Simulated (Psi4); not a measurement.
**InF3 (SMILES [F][In]([F])[F]) at FNO-QCISD(T)/LANL2DZ (density fitting, core potential, Cartesian functions)**

What is the energy difference between two shapes of InF3 at FNO-QCISD(T)/LANL2DZ (density fitting, core potential, Cartesian functions)? 

The results are computed with Psi4 1.11.

5 further runs of the same task are left out: 3 for a known fault of the program, 2 set aside as unsound or not needed.

## Step 1: Starting point

InF3 has 4 atoms, charge 0, and is taken as a singlet. As SMILES, `[F][In]([F])[F]`. The shape comes from GFN2-xTB, which is rough for such elements, and wasn't checked as a minimum.

Bond lengths: In1–F2 1.964 Å, In1–F3 1.964 Å, In1–F4 1.963 Å. Angles: F2–In1–F3 119.8°, F2–In1–F4 120.1°, F3–In1–F4 120.2°.

## Step 2: The energy at FNO-QCISD(T)/LANL2DZ (density fitting, core potential, Cartesian functions)

calc.in

```
memory 1.6 GB

molecule mol {
  In    -0.001540    -0.001470    -0.001580
  F      1.962570    -0.026340     0.013780
  F     -0.954410     1.715570    -0.017320
  F     -1.006620    -1.687760     0.005120
  units angstrom
}

set basis LANL2DZ
set scf_type df
set num_frozen_docc 0

energy('fno-qcisd(t)')
```

Launch:

```bash
psi4 calc.in calc.out -n 1
```

calc.out:

```text
[...]
    !!!  WARNING: ECP capability is in beta. Please check occupations closely.  !!!
[...]
  Running in c1 symmetry.
[...]
  Nuclear repulsion =   59.633689672757832
[...]
  Multiplicity = 1
[...]
  Nalpha       = 15
  Nbeta        = 15
[...]
    Number of basis functions: 35
[...]
   @DF-RHF iter   1:  -300.08450753729028   -1.44667e+00   1.81500e-02 DIIS/ADIIS
[...]
   @DF-RHF iter  10:  -300.25748372306020   -7.21911e-12   7.32526e-09 DIIS
[...]
    Orbital Energies [Eh]
    ---------------------
    Doubly Occupied:
       1A    -26.268288     2A    -26.267905     3A    -26.267733
       4A     -1.531012     5A     -1.523984     6A     -1.523543
       7A     -0.673787     8A     -0.633781     9A     -0.633721
      10A     -0.629070    11A     -0.615791    12A     -0.615436
      13A     -0.614990    14A     -0.601285    15A     -0.601060
[...]
  @DF-RHF Final Energy:  -300.25748372306020
   => Energetics <=
    Nuclear Repulsion Energy =             59.6336896727578321
    One-Electron Energy =                -541.7795713372480577
    Two-Electron Energy =                 181.8883979414300143
    Total Energy =                       -300.2574837230602043
[...]
 Multipole Moments:
 ------------------------------------------------------------------------------------
     Multipole            Electronic (a.u.)      Nuclear  (a.u.)        Total (a.u.)
 ------------------------------------------------------------------------------------
 L = 1.  Multiply by 2.5417464519 to convert [e a0] to [Debye]
 Dipole X            :         -0.0750336            0.0661702           -0.0088634
 Dipole Y            :         -0.0716434            0.0631625           -0.0084809
 Dipole Z            :         -0.0764440            0.0678889           -0.0085551
 Magnitude           :                                                    0.0149557
[...]
      * MP2 total energy:                   -300.663699802908
[...]
      * MP2 total energy:                   -300.663699802908
[...]
      * MP3 total energy:                   -300.634595468710
[...]
      * QCISD total energy:                 -300.659427547912
[...]
```

It took 2.1 s on 1 thread of Intel Xeon 6975P-C (Granite Rapids), shared host; peak memory 0.21 GiB.

## Step 3: The distorted shape, same level

f3in.in

```
memory 1600 MB

molecule molecule1 {
  0 1
  In    -0.05599636    -0.02184523     0.02148808
  F      3.74109270    -0.02318883    -0.04651372
  F     -1.71551794     3.22154274     0.03764901
  F     -1.90507637    -3.19450076     0.01148198
  units au
}

set {
  basis LANL2DZ
  scf_type df
  num_frozen_docc 0
}

e_tot = energy('fno-qcisd(t)')
```

Launch:

```bash
psi4 -i f3in.in -o f3in.out -n 1
```

f3in.out:

```text
[...]
    !!!  WARNING: ECP capability is in beta. Please check occupations closely.  !!!
[...]
  Running in c1 symmetry.
[...]
  Nuclear repulsion =   59.757365316709382
[...]
  Multiplicity = 1
[...]
  Nalpha       = 15
  Nbeta        = 15
[...]
    Number of basis functions: 35
[...]
   @DF-RHF iter   1:  -300.09387203749702   -1.42440e+00   1.77107e-02 ADIIS/DIIS
[...]
   @DF-RHF iter  12:  -300.25759716222410   -6.82121e-13   2.62687e-09 DIIS
[...]
    Orbital Energies [Eh]
    ---------------------
    Doubly Occupied:
       1A    -26.272758     2A    -26.271624     3A    -26.259034
       4A     -1.536658     5A     -1.531354     6A     -1.511988
       7A     -0.675892     8A     -0.636949     9A     -0.635470
      10A     -0.632787    11A     -0.621591    12A     -0.615838
      13A     -0.606813    14A     -0.601155    15A     -0.595726
[...]
  @DF-RHF Final Energy:  -300.25759716222410
   => Energetics <=
    Nuclear Repulsion Energy =             59.7573653167093823
    One-Electron Energy =                -542.0186539131582322
    Two-Electron Energy =                 182.0036914342247485
    Total Energy =                       -300.2575971622241013
[...]
 Multipole Moments:
 ------------------------------------------------------------------------------------
     Multipole            Electronic (a.u.)      Nuclear  (a.u.)        Total (a.u.)
 ------------------------------------------------------------------------------------
 L = 1.  Multiply by 2.5417464519 to convert [e a0] to [Debye]
 Dipole X            :         -1.8554727            1.6398723           -0.2156003
 Dipole Y            :         -0.4491120            0.3944325           -0.0546795
 Dipole Z            :          0.3959876           -0.3515617            0.0444259
 Magnitude           :                                                    0.2268193
[...]
      * MP2 total energy:                   -300.663456287960
[...]
      * MP2 total energy:                   -300.663456287960
[...]
      * MP3 total energy:                   -300.634447337137
[...]
      * QCISD total energy:                 -300.659211544640
[...]
```

It took 2.3 s on 1 thread of Intel Xeon 6975P-C (Granite Rapids), shared host; peak memory 0.2 GiB.

## Step 4: What came out

Level: FNO-QCISD(T)/LANL2DZ (density fitting, core potential, Cartesian functions).

```
                                              quantity          value
                             first shape: total energy  -300.66358 Eh
      first shape: HOMO energy (Hartree–Fock orbitals)      -16.36 eV
      first shape: LUMO energy (Hartree–Fock orbitals)       -0.68 eV
    first shape: HOMO–LUMO gap (Hartree–Fock orbitals)       15.67 eV
                       first shape: correlation energy     -406.1 mEh
                            first shape: T1 diagnostic          0.019
                         distorted shape: total energy  -300.66336 Eh
  distorted shape: HOMO energy (Hartree–Fock orbitals)      -16.21 eV
  distorted shape: LUMO energy (Hartree–Fock orbitals)       -0.66 eV
distorted shape: HOMO–LUMO gap (Hartree–Fock orbitals)       15.55 eV
                   distorted shape: correlation energy     -405.8 mEh
                        distorted shape: T1 diagnostic          0.019
                energy change with the atoms displaced       0.006 eV
```

**Reading.** With the atoms displaced the energy rises by 0.01 eV (0.6 kJ/mol). The first shape isn't relaxed at this level, so the change isn't measured from a minimum.
